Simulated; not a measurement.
**Li started on a Ga site and an O vacancy in perovskite LaGaO3, 39 atoms, charge 0**

Aim: let the atoms about the defect relax, then read the frontier levels by PBEsol and HSE06.

Program: an electronic-structure code, PAW, plane waves. These are calculated values, not measurements.

### 1 The starting cell

39 atoms (8 La, 1 Li, 7 Ga, 23 O); a = 7.729 Å, b = 7.729 Å, c = 7.729 Å, α = 90.00°, β = 90.00°, γ = 90.00°. All atoms were shaken off their sites by about 0.02 Å along each axis. Defect site 1: (0.250, 0.250, 0.250). Defect site 2: (0.750, 0.750, 0.000).

The runs, in order: (2) PBEsol relaxation at the single k point (¼, ¼, ¼), on 8 threads of Intel Xeon Platinum 8259CL at 2.50GHz; (3) HSE06 single point at the single k point (¼, ¼, ¼), on 8 threads of Intel Xeon Platinum 8259CL at 2.50GHz.

### 2 Relaxing the atoms with PBEsol

in.yaml

```yaml
crystal:
  lattice:
    - [7.729308, 0.000000, 0.000000]
    - [0.000000, 7.729308, 0.000000]
    - [0.000000, 0.000000, 7.729308]
  atoms:
    - { symbol: La, position: [0.999510, 0.998486, 0.999333] }
    - { symbol: La, position: [0.000018, 0.000528, 0.499544] }
    - { symbol: La, position: [0.999590, 0.498559, 0.999155] }
    - { symbol: La, position: [0.998875, 0.501991, 0.500854] }
    - { symbol: La, position: [0.501859, 0.003461, 0.002654] }
    - { symbol: La, position: [0.498738, 0.000153, 0.494230] }
    - { symbol: La, position: [0.500128, 0.501521, 0.996345] }
    - { symbol: La, position: [0.497482, 0.501205, 0.500313] }
    - { symbol: Li, position: [0.253154, 0.251149, 0.251752] }
    - { symbol: Ga, position: [0.253428, 0.244244, 0.744905] }
    - { symbol: Ga, position: [0.250492, 0.746077, 0.252117] }
    - { symbol: Ga, position: [0.250301, 0.748073, 0.748538] }
    - { symbol: Ga, position: [0.750308, 0.250194, 0.250101] }
    - { symbol: Ga, position: [0.745836, 0.252135, 0.744479] }
    - { symbol: Ga, position: [0.748157, 0.745340, 0.250661] }
    - { symbol: Ga, position: [0.749138, 0.748213, 0.750656] }
    - { symbol: O, position: [0.247578, 0.249476, 0.996687] }
    - { symbol: O, position: [0.248493, 0.249622, 0.497867] }
    - { symbol: O, position: [0.251802, 0.750468, 0.000110] }
    - { symbol: O, position: [0.248401, 0.744508, 0.497587] }
    - { symbol: O, position: [0.751521, 0.256327, 0.996751] }
    - { symbol: O, position: [0.751578, 0.244629, 0.498455] }
    - { symbol: O, position: [0.749832, 0.751147, 0.503130] }
    - { symbol: O, position: [0.999520, 0.248890, 0.250711] }
    - { symbol: O, position: [0.000976, 0.251255, 0.746448] }
    - { symbol: O, position: [0.003382, 0.749474, 0.253174] }
    - { symbol: O, position: [0.999311, 0.749274, 0.753002] }
    - { symbol: O, position: [0.496955, 0.249600, 0.247409] }
    - { symbol: O, position: [0.499722, 0.248396, 0.748922] }
    - { symbol: O, position: [0.502418, 0.748251, 0.251718] }
    - { symbol: O, position: [0.498881, 0.745472, 0.751943] }
    - { symbol: O, position: [0.256044, 0.998626, 0.250535] }
    - { symbol: O, position: [0.247027, 0.999292, 0.748354] }
    - { symbol: O, position: [0.245525, 0.502399, 0.250372] }
    - { symbol: O, position: [0.249659, 0.498452, 0.753802] }
    - { symbol: O, position: [0.748595, 0.001570, 0.250765] }
    - { symbol: O, position: [0.751031, 0.999340, 0.750328] }
    - { symbol: O, position: [0.749155, 0.500092, 0.253846] }
    - { symbol: O, position: [0.748295, 0.497980, 0.750251] }
  symmetry: { detect: false }
kpoints:
  mp_grid: { grid: [1, 1, 1], shift: [0.25, 0.25, 0.25] }
hamiltonian:
  xc: pbesol
scf:
  occupations: { method: fermi_dirac, width: 0.01 }
relax:
  f_tol: 0.03
  max_steps: 80
  escape_saddle: false
  adjacent_minimum: "off"
output:
  forces: true
  eigenvalues: true
  populations: true
```

The run is started by

```sh
$ dft run in.yaml --threads 8 --pin off --max-ram 13300MiB --runs-dir r --events-out ev --progress --plain
```

Output:

```text
La: projections on atomic orbitals take those of the free atom [Kr 4d10] 4f0 5s2 5p6 5d1 6s2, of charge +0.00 (hamiltonian.pseudopotentials.projection_atoms); the dataset's partial waves leave at most 1.9e-5 of an orbital's norm unspanned inside its sphere
Pseudopotentials: kind: paw
Functional definition: PBEsol
  exchange = pbesol_x
  correlation = pbesol_c
Crystal: 39 atoms, lattice volume = 461.766 Å³
Basis set: ecut = 420 eV, 9045 PW (Γ), exchange–correlation on 108×108×108 points (8 copies of the dense FFT grid, shifted against one another)
Bands: 199, of which v1, the nominal top of the filled ones, is band 160 counted from 1 (159 counted from 0)
Symmetry: 1 space group operations
k-points: 1
Non-local potential: La, projectors of the file, l = 0: 3, l = 1: 2, l = 2: 2, l = 3: 3
Non-local potential: Li, projectors of the file, l = 0: 3, l = 1: 2, l = 2: 1
Non-local potential: Ga, projectors of the file, l = 0: 2, l = 1: 2, l = 2: 3, l = 3: 1
Non-local potential: O, projectors of the file, l = 0: 2, l = 1: 2, l = 2: 1
PAW form: soft (Blöchl's): semilocal exchange-correlation on the pseudo side does not see the compensation charge
PAW frozen core: La, regenerated for the run's functional, and the local potential with it (the file was generated under x = pbe(κ = 0.804, μ = 0.2195149727645171), c = pbe(β = 0.06672455060314922))
PAW frozen core: Ga, regenerated for the run's functional, and the local potential with it (the file was generated under x = pbe(κ = 0.804, μ = 0.2195149727645171), c = pbe(β = 0.06672455060314922))
PAW frozen core: O, regenerated for the run's functional, and the local potential with it (the file was generated under x = pbe(κ = 0.804, μ = 0.2195149727645171), c = pbe(β = 0.06672455060314922))
PAW one-centre angular grid: La, 590 points (default); XC on 64 Gauss nodes
PAW one-centre angular grid: Li, 110 points (default); XC on 64 Gauss nodes
PAW one-centre angular grid: Ga, 590 points (default); XC on 64 Gauss nodes
PAW one-centre angular grid: O, 110 points (default); XC on 64 Gauss nodes
Initial density: superposition of atomic densities (neutral atoms: chi_scale 0, normalization atom), corrected by the library's trained network
Initial wavefunctions: pseudopotential atomic-orbital guess
Functional: x = pbesol(κ = 0.804, μ = 0.12345679012345678), c = pbesol(β = 0.046)
SCF iter   1: F=—  HF=-88638.335694 eV  |F-HF|=—  |Δ(HF+E_count)|=         —  Δρ=1.89e-2  dr2=2.11e0  ethr=1.77e-3  ⟨swp⟩=5.0  Hψ=666  notcnv=0
preconditioner: auto → Resta (q_TF=auto, 2.567 Å⁻¹)  ε∞=6.7  [insulator: Δε(μ)=0.714 eV  Ē_g=12.567 eV  σ=0.010 eV  W_gap=1.00  n_scr=122 (ndim 8)  ℏωp=30.0 eV  f_vac=0.000  D(μ)=0.00/eV (n_scr^D=0)  ε∞_Penn≈6.7]
SCF iter   2: F=—  HF=-88637.877322 eV  |F-HF|=—  |Δ(HF+E_count)|=   4.58e-1  Δρ=5.90e-3  dr2=4.83e-1  ethr=6.58e-4  ⟨swp⟩=3.0  Hψ=308  notcnv=0  defer=34
SCF iter   3: F=—  HF=-88637.796099 eV  |F-HF|=—  |Δ(HF+E_count)|=   8.12e-2  Δρ=3.62e-3  dr2=1.31e-1  ethr=1.51e-4  ⟨swp⟩=4.0  Hψ=236  notcnv=0  defer=34
SCF iter   4: F=—  HF=-88637.768088 eV  |F-HF|=—  |Δ(HF+E_count)|=   2.80e-2  Δρ=2.57e-3  dr2=3.05e-2  ethr=4.08e-5  ⟨swp⟩=4.0  Hψ=313  notcnv=0  defer=34
SCF iter   5: F=—  HF=-88637.763854 eV  |F-HF|=—  |Δ(HF+E_count)|=   4.23e-3  Δρ=8.53e-4  dr2=5.64e-3  ethr=9.54e-6  ⟨swp⟩=3.0  Hψ=308  notcnv=0  defer=34
SCF iter   6: F=—  HF=-88637.764490 eV  |F-HF|=—  |Δ(HF+E_count)|=   6.36e-4  Δρ=3.51e-4  dr2=7.09e-4  ethr=1.76e-6  ⟨swp⟩=2.0  Hψ=392  notcnv=0  defer=34
SCF iter   7: F=—  HF=-88637.764355 eV  |F-HF|=—  |Δ(HF+E_count)|=   1.35e-4  Δρ=1.48e-4  dr2=1.29e-4  ethr=2.22e-7  ⟨swp⟩=2.0  Hψ=324  notcnv=0  defer=34
SCF iter   8: F=—  HF=-88637.764352 eV  |F-HF|=—  |Δ(HF+E_count)|=   3.66e-6  Δρ=6.67e-5  dr2=3.46e-5  ethr=4.03e-8  ⟨swp⟩=2.0  Hψ=293  notcnv=0  defer=34
SCF iter   9: F=-88637.764343 eV  HF=-88637.764348 eV  |F-HF|=5.19e-6  |Δ(HF+E_count)|=   3.51e-6  Δρ=3.78e-5  dr2=6.14e-6  ethr=7.03e-9  ⟨swp⟩=15.0  Hψ=1022  notcnv=0
SCF 1 converged in 9 iterations: F = -88637.764343 eV  dr2 = 6.14e-6
relax step   1: F+E_penalty+E_count = -88637.76434293 eV  Δ(F+E_penalty+E_count) = +0.000e0 eV  max|allowed force component| = 2.401e0 eV/Å  Δτ_max = 0.0000 Å  (9 SCF iters, dr2 threshold 2.25e-5 eV, accepted)
Initial density: handed on by an earlier stage of this run
Initial wavefunctions: those handed on with the density
iter 1 solved again at ethr=8.66e-4 eV; its pass at ethr=3.10e-3 eV (dr2=2.77e0 eV) is discarded
SCF iter   1: F=—  HF=-88641.290175 eV  |F-HF|=—  |Δ(HF+E_count)|=         —  Δρ=1.72e-2  dr2=2.79e0  ethr=8.66e-4  ⟨swp⟩=1.0  Hψ=732  notcnv=0  defer=32
preconditioner: auto → Resta (q_TF=auto, 2.567 Å⁻¹)  ε∞=6.5  [insulator: Δε(μ)=2.486 eV  Ē_g=12.781 eV  σ=0.010 eV  W_gap=1.00  n_scr=122 (ndim 8)  ℏωp=30.0 eV  f_vac=0.000  D(μ)=0.00/eV (n_scr^D=0)  ε∞_Penn≈6.5]
SCF iter   2: F=—  HF=-88640.785002 eV  |F-HF|=—  |Δ(HF+E_count)|=   5.05e-1  Δρ=7.42e-3  dr2=5.66e-1  ethr=8.66e-4  ⟨swp⟩=4.0  Hψ=294  notcnv=0  defer=32
SCF iter   3: F=—  HF=-88640.650936 eV  |F-HF|=—  |Δ(HF+E_count)|=   1.34e-1  Δρ=3.20e-3  dr2=1.52e-1  ethr=1.77e-4  ⟨swp⟩=5.0  Hψ=375  notcnv=0  defer=32
SCF iter   4: F=—  HF=-88640.615733 eV  |F-HF|=—  |Δ(HF+E_count)|=   3.52e-2  Δρ=1.21e-3  dr2=7.49e-3  ethr=4.76e-5  ⟨swp⟩=8.0  Hψ=324  notcnv=0  defer=32
SCF iter   5: F=—  HF=-88640.615795 eV  |F-HF|=—  |Δ(HF+E_count)|=   6.14e-5  Δρ=6.71e-4  dr2=1.76e-3  ethr=2.34e-6  ⟨swp⟩=3.0  Hψ=397  notcnv=0  defer=32
SCF iter   6: F=—  HF=-88640.615366 eV  |F-HF|=—  |Δ(HF+E_count)|=   4.28e-4  Δρ=1.87e-4  dr2=1.71e-4  ethr=5.51e-7  ⟨swp⟩=2.0  Hψ=319  notcnv=0  defer=32
SCF iter   7: F=-88640.615404 eV  HF=-88640.615430 eV  |F-HF|=2.53e-5  |Δ(HF+E_count)|=   6.34e-5  Δρ=9.13e-5  dr2=3.60e-5  ethr=3.13e-8  ⟨swp⟩=13.0  Hψ=1148  notcnv=0
SCF 2 converged in 7 iterations: F = -88640.615404 eV  dr2 = 3.60e-5
relax step   2: F+E_penalty+E_count = -88640.61540427 eV  Δ(F+E_penalty+E_count) = -2.851e0 eV  max|allowed force component| = 2.046e0 eV/Å  Δτ_max = 0.1959 Å  (7 SCF iters, dr2 threshold 1.00e-4 eV, accepted)
[... from here the SCF cycle lines were not kept, up to the last twenty ...]
preconditioner: auto → Resta (q_TF=auto, 2.567 Å⁻¹)  ε∞=5.9  [insulator: Δε(μ)=2.971 eV  Ē_g=13.884 eV  σ=0.010 eV  W_gap=1.00  n_scr=122 (ndim 8)  ℏωp=30.8 eV  f_vac=0.003  D(μ)=0.00/eV (n_scr^D=0)  ε∞_Penn≈5.9]
relax step   3: F+E_penalty+E_count = -88641.42114271 eV  Δ(F+E_penalty+E_count) = -8.057e-1 eV  max|allowed force component| = 4.989e-1 eV/Å  Δτ_max = 0.2000 Å  (6 SCF iters, dr2 threshold 1.00e-4 eV, accepted)
[... from here on, the SCF cycles and remarks between the steps are left out ...]
relax step   4: F+E_penalty+E_count = -88641.89712074 eV  Δ(F+E_penalty+E_count) = -4.760e-1 eV  max|allowed force component| = 4.473e-1 eV/Å  Δτ_max = 0.2000 Å  (7 SCF iters, dr2 threshold 1.56e-5 eV, accepted)
relax step   5: F+E_penalty+E_count = -88642.35328874 eV  Δ(F+E_penalty+E_count) = -4.562e-1 eV  max|allowed force component| = 4.401e-1 eV/Å  Δτ_max = 0.2000 Å  (7 SCF iters, dr2 threshold 1.25e-5 eV, accepted)
relax step   6: F+E_penalty+E_count = -88642.87581704 eV  Δ(F+E_penalty+E_count) = -5.225e-1 eV  max|allowed force component| = 3.173e-1 eV/Å  Δτ_max = 0.2000 Å  (6 SCF iters, dr2 threshold 1.00e-4 eV, accepted)
relax step   7: F+E_penalty+E_count = -88643.00238468 eV  Δ(F+E_penalty+E_count) = -1.266e-1 eV  max|allowed force component| = 1.850e-1 eV/Å  Δτ_max = 0.2000 Å  (7 SCF iters, dr2 threshold 5.23e-5 eV, accepted)
relax step   8: F+E_penalty+E_count = -88643.00898786 eV  Δ(F+E_penalty+E_count) = -6.603e-3 eV  max|allowed force component| = 1.789e-1 eV/Å  Δτ_max = 0.0135 Å  (4 SCF iters, dr2 threshold 1.16e-5 eV, accepted)
relax step   9: F+E_penalty+E_count = -88642.94687790 eV  Δ(F+E_penalty+E_count) = +6.211e-2 eV  max|allowed force component| = 5.189e-1 eV/Å  Δτ_max = 0.1910 Å  (7 SCF iters, dr2 threshold 1.09e-5 eV, rejected (line search))
relax step  10: F+E_penalty+E_count = -88643.00710632 eV  Δ(F+E_penalty+E_count) = +1.882e-3 eV  max|allowed force component| = 4.856e-1 eV/Å  Δτ_max = 0.0754 Å  (9 SCF iters, rejected (line search))
relax step  11: F+E_penalty+E_count = -88643.03125996 eV  Δ(F+E_penalty+E_count) = -2.227e-2 eV  max|allowed force component| = 1.263e-1 eV/Å  Δτ_max = 0.0377 Å  (9 SCF iters, accepted)
relax step  12: F+E_penalty+E_count = -88643.05512752 eV  Δ(F+E_penalty+E_count) = -2.387e-2 eV  max|allowed force component| = 8.432e-2 eV/Å  Δτ_max = 0.0983 Å  (7 SCF iters, dr2 threshold 7.95e-6 eV, accepted)
relax step  13: F+E_penalty+E_count = -88643.05657963 eV  Δ(F+E_penalty+E_count) = -1.452e-3 eV  max|allowed force component| = 1.629e-1 eV/Å  Δτ_max = 0.0237 Å  (6 SCF iters, dr2 threshold 3.17e-6 eV, accepted)
relax step  14: F+E_penalty+E_count = -88643.05909838 eV  Δ(F+E_penalty+E_count) = -2.519e-3 eV  max|allowed force component| = 7.289e-3 eV/Å  Δτ_max = 0.0119 Å  (5 SCF iters, dr2 threshold 1.18e-5 eV, accepted)
iter 1 solved again at ethr=4.11e-10 eV; its pass at ethr=3.10e-3 eV (dr2=1.31e-6 eV) is discarded
SCF iter   1: F=—  HF=-88643.058858 eV  |F-HF|=—  |Δ(HF+E_count)|=         —  Δρ=1.65e-5  dr2=1.32e-6  ethr=4.11e-10  ⟨swp⟩=1.0  Hψ=466  notcnv=0
preconditioner: auto → Resta (q_TF=auto, 2.567 Å⁻¹)  ε∞=5.5  [insulator: Δε(μ)=3.166 eV  Ē_g=14.510 eV  σ=0.010 eV  W_gap=1.00  n_scr=122 (ndim 8)  ℏωp=30.8 eV  f_vac=0.006  D(μ)=0.00/eV (n_scr^D=0)  ε∞_Penn≈5.5]
SCF iter   2: F=—  HF=-88643.059099 eV  |F-HF|=—  |Δ(HF+E_count)|=   2.41e-4  Δρ=7.43e-6  dr2=3.40e-7  ethr=4.11e-10  ⟨swp⟩=2.0  Hψ=324  notcnv=0
SCF iter   3: F=—  HF=-88643.059099 eV  |F-HF|=—  |Δ(HF+E_count)|=   6.43e-9  Δρ=4.43e-6  dr2=1.41e-7  ethr=3.13e-11  ⟨swp⟩=4.0  Hψ=679  notcnv=0
SCF iter   4: F=-88643.059099 eV  HF=-88643.059099 eV  |F-HF|=1.27e-8  |Δ(HF+E_count)|=   6.93e-9  Δρ=2.12e-6  dr2=1.64e-8  ethr=3.13e-11  ⟨swp⟩=5.0  Hψ=729  notcnv=0
SCF 15 converged in 4 iterations: F = -88643.059099 eV  dr2 = 1.64e-8
relax step  15: F+E_penalty+E_count = -88643.05909900 eV  Δ(F+E_penalty+E_count) = -6.235e-7 eV  max|allowed force component| = 7.220e-3 eV/Å  Δτ_max = 0.0000 Å  (4 SCF iters, accepted)
SCF converged after 4 iterations
Free energy (F): -88643.059099 eV
Harris-Foulkes:  -88643.059099 eV  (|F-HF|=1.27e-8)
Internal energy: -88643.059099 eV  (E = F + TS)
E sigma→0 (E₀):  -88643.059099 eV
Fermi energy:    12.455299 eV
--- Per-component energies (eV) ---
  E_band       = 341.377502
  E_kinetic    = 6434.371384
  E_local      = -22294.334542  (includes V_loc(G=0)·N_el)
  E_nonlocal   = 4904.601365
  E_hartree    = 9710.565951
  E_xc         = -3286.784453
  E_vxc        = -3771.006721  (∫ρ·V_xc dr)
  E_paw        = -59873.295953  (= ΣΔE_a)
  E_vpaw       = -4353.433284  (= ΣTr[D̂ρ^β])
  E_aug_tail   = 0.055468  (compensation charges beyond the density's cutoff)
  E_ewald      = -24246.446861
  E_core_change = 8.208542  (= ΣΔE_core)
  E_smearing   = -0.000000  (= −TS)
  E_closure    = -0.000000  (closes the sum)
  Σ components = -88643.059099   (vs F -88643.059099, Δ=0.00e0)
--- Forces (eV/Å), atoms counted from 1 ---
  atom   1  La     0.00001800     0.00502459    -0.00065202
  atom   2  La     0.00326160    -0.00216611     0.00024632
  atom   3  La    -0.00325582     0.00000349    -0.00380889
  atom   4  La    -0.00290326    -0.00324917     0.00057315
  atom   5  La    -0.00238258     0.00514951     0.00054707
  atom   6  La     0.00159814    -0.00146048    -0.00474806
  atom   7  La     0.00384711     0.00070760    -0.00139457
  atom   8  La     0.00102362    -0.00053165     0.00215579
  atom   9  Li     0.00584189    -0.00607605     0.00587016
  atom  10  Ga    -0.00080896    -0.00064396     0.00556297
  atom  11  Ga    -0.00228575    -0.00536196     0.00452748
  atom  12  Ga    -0.00463490    -0.00046404    -0.00032515
  atom  13  Ga    -0.00016161     0.00047747     0.00442569
  atom  14  Ga    -0.00458049     0.00433389    -0.00121155
  atom  15  Ga     0.00136806     0.00048644    -0.00585599
  atom  16  Ga     0.00001342     0.00072277     0.00408977
  atom  17  O      0.00309649    -0.00011901     0.00044627
  atom  18  O     -0.00059370     0.00340974    -0.00513147
  atom  19  O     -0.00179084     0.00321596     0.00148446
  atom  20  O     -0.00152729     0.00096908    -0.00190720
  atom  21  O     -0.00035120    -0.00234155     0.00007241
  atom  22  O     -0.00009448    -0.00282626     0.00192709
  atom  23  O      0.00231240    -0.00216258     0.00421184
  atom  24  O      0.00248072    -0.00264836    -0.00110494
  atom  25  O     -0.00197640    -0.00079088    -0.00221813
  atom  26  O      0.00217690     0.00387164    -0.00301671
  atom  27  O      0.00450266     0.00074616     0.00058069
  atom  28  O     -0.00722008    -0.00303175    -0.00017960
  atom  29  O      0.00029353     0.00075247     0.00070958
  atom  30  O      0.00115498     0.00324142    -0.00226543
  atom  31  O     -0.00091946     0.00227514     0.00152411
  atom  32  O     -0.00225601     0.00567942    -0.00196755
  atom  33  O      0.00080555     0.00090812     0.00243154
  atom  34  O     -0.00263999     0.00031280    -0.00230644
  atom  35  O     -0.00062054    -0.00496181    -0.00285938
  atom  36  O      0.00186961    -0.00130396    -0.00313788
  atom  37  O      0.00130406    -0.00295663     0.00075781
  atom  38  O      0.00414628     0.00151815    -0.00209762
  atom  39  O     -0.00012124    -0.00066633     0.00401533
  max |Σ_I F_I| component: 4.33e-5 eV/Å
--- Band table (eV) ---
  k-point 0: bands = [... 148 lower levels ..., "10.2657", "10.2928", "10.3877", "10.4162", "10.4503", "10.4887", "10.5938", "10.6637", "10.7249", "10.7719", "10.8351", "10.8721", "14.0382", "15.4053", "15.5190", "15.5524", "15.5860", "15.6115", "15.6231", "15.6542", "15.6714", "15.6927", "15.7188", "15.7272", ... 27 higher levels ...]
--- Relaxed structure (15 steps of the walk, 13 accepted, 0 SCFs on fresh bases) ---
  F+E_penalty+E_count = -88643.05909900 eV   max|allowed force component| = 7.220e-3 eV/Å
  atoms:
    - { symbol: La, position: [1.003781923811444, 1.0123192943263084, 1.0181562627701373] }
    - { symbol: La, position: [-0.007124095413450123, 0.011254724074515296, 0.5008078070801092] }
[... 6 atoms left out ...]
    - { symbol: Li, position: [0.2513810761510419, 0.24695824793094076, 0.25244271573206334] }
[... 3 atoms left out ...]
    - { symbol: Ga, position: [0.7518702823351637, 0.24860084442828556, 0.24486247630079574] }
[... 3 atoms left out ...]
    - { symbol: O, position: [0.22171260841473878, 0.2282004974152326, 0.9926003756698263] }
[... 1 atom left out ...]
    - { symbol: O, position: [0.22595195154409117, 0.7898387559110073, -0.0008432114043642757] }
[... 4 atoms left out ...]
    - { symbol: O, position: [0.9924691538813218, 0.2186960538206258, 0.2779355550247009] }
[... 1 atom left out ...]
    - { symbol: O, position: [-0.004921594244386543, 0.7900269495237127, 0.26263747413723126] }
[... 5 atoms left out ...]
    - { symbol: O, position: [0.28404827028827495, 0.9899201814947723, 0.2824995167480994] }
[... 3 atoms left out ...]
    - { symbol: O, position: [0.7252653200895646, -0.013270851339439654, 0.18981521469635323] }
[... 3 atoms left out; the next input holds them all, rounded ...]
--- Löwdin populations: 39 sites ---
  site symbol       q [e]
     0     La     10.0219
     1     La      9.9641
     2     La     10.0007
     3     La      9.9718
     4     La     10.0280
     5     La      9.9821
     6     La      9.9954
     7     La      9.9697
     8     Li      2.2600
     9     Ga     12.1550
    10     Ga     12.1570
    11     Ga     12.1495
    12     Ga     12.1553
    13     Ga     12.1486
    14     Ga     12.1817
    15     Ga     12.1874
    16      O      6.5893
    17      O      6.5932
    18      O      6.5889
    19      O      6.5883
    20      O      6.5898
    21      O      6.5906
    22      O      6.6148
    23      O      6.5991
    24      O      6.5812
    25      O      6.5996
    26      O      6.6151
    27      O      6.6062
    28      O      6.5815
    29      O      6.5916
    30      O      6.6042
    31      O      6.6058
    32      O      6.5710
    33      O      6.5970
    34      O      6.5657
    35      O      6.5775
    36      O      6.5999
    37      O      6.6028
    38      O      6.6054
  spilling = 0.003166 (of n_electrons = 320.000000)
```

Wall time 54 s (8 threads of Intel Xeon Platinum 8259CL at 2.50GHz, shared host); peak memory 0.99 GiB.

Recorded steps of the relaxation:

```
accepted step  energy change (eV)  largest force component (eV/Å)  SCF cycles
            1               0.000                           2.401           9
            2              -2.851                           2.046           7
            3              -3.657                           0.499           6
            4              -4.133                           0.447           7
            5              -4.589                           0.440           7
            6              -5.111                           0.317           6
            7              -5.238                           0.185           7
            8              -5.245                           0.179           4
            9              -5.267                           0.126           9
           10              -5.291                           0.084           7
           11              -5.292                           0.163           6
           12              -5.295                           0.007           5
           13              -5.295                           0.007           4
```

Largest shifts, less the median shift:

| atom | shift (Å) | dx | dy | dz |
| --- | --- | --- | --- | --- |
| O36 | 0.524 | -0.174 | -0.130 | -0.476 |
| O30 | 0.482 | 0.080 | -0.348 | -0.324 |
| O37 | 0.473 | 0.381 | -0.070 | 0.271 |
| O31 | 0.465 | 0.089 | 0.300 | 0.344 |
| O27 | 0.431 | -0.077 | -0.422 | -0.040 |
| O23 | 0.428 | -0.224 | 0.362 | -0.035 |
| O39 | 0.424 | -0.392 | 0.021 | -0.160 |
| O29 | 0.395 | 0.018 | -0.320 | 0.232 |

Neighbours of the placed atom Li9, before and after:

```
atom  before (Å)  after (Å)  own shift (Å)
 O18       1.903      1.995          0.341
 O32       1.952      2.016          0.335
 O24       1.961      2.023          0.319
 O17       1.972      2.027          0.261
 O34       1.943      2.030          0.269
 O28       1.885      2.030          0.290
 La4       3.366      3.119          0.270
 La5       3.327      3.129          0.236
```

At the single k point (¼, ¼, ¼) the filled levels end at 10.872 eV and the empty ones begin at 14.038 eV, a spacing of 3.17 eV.

(Part 1 of 2 ends here.)
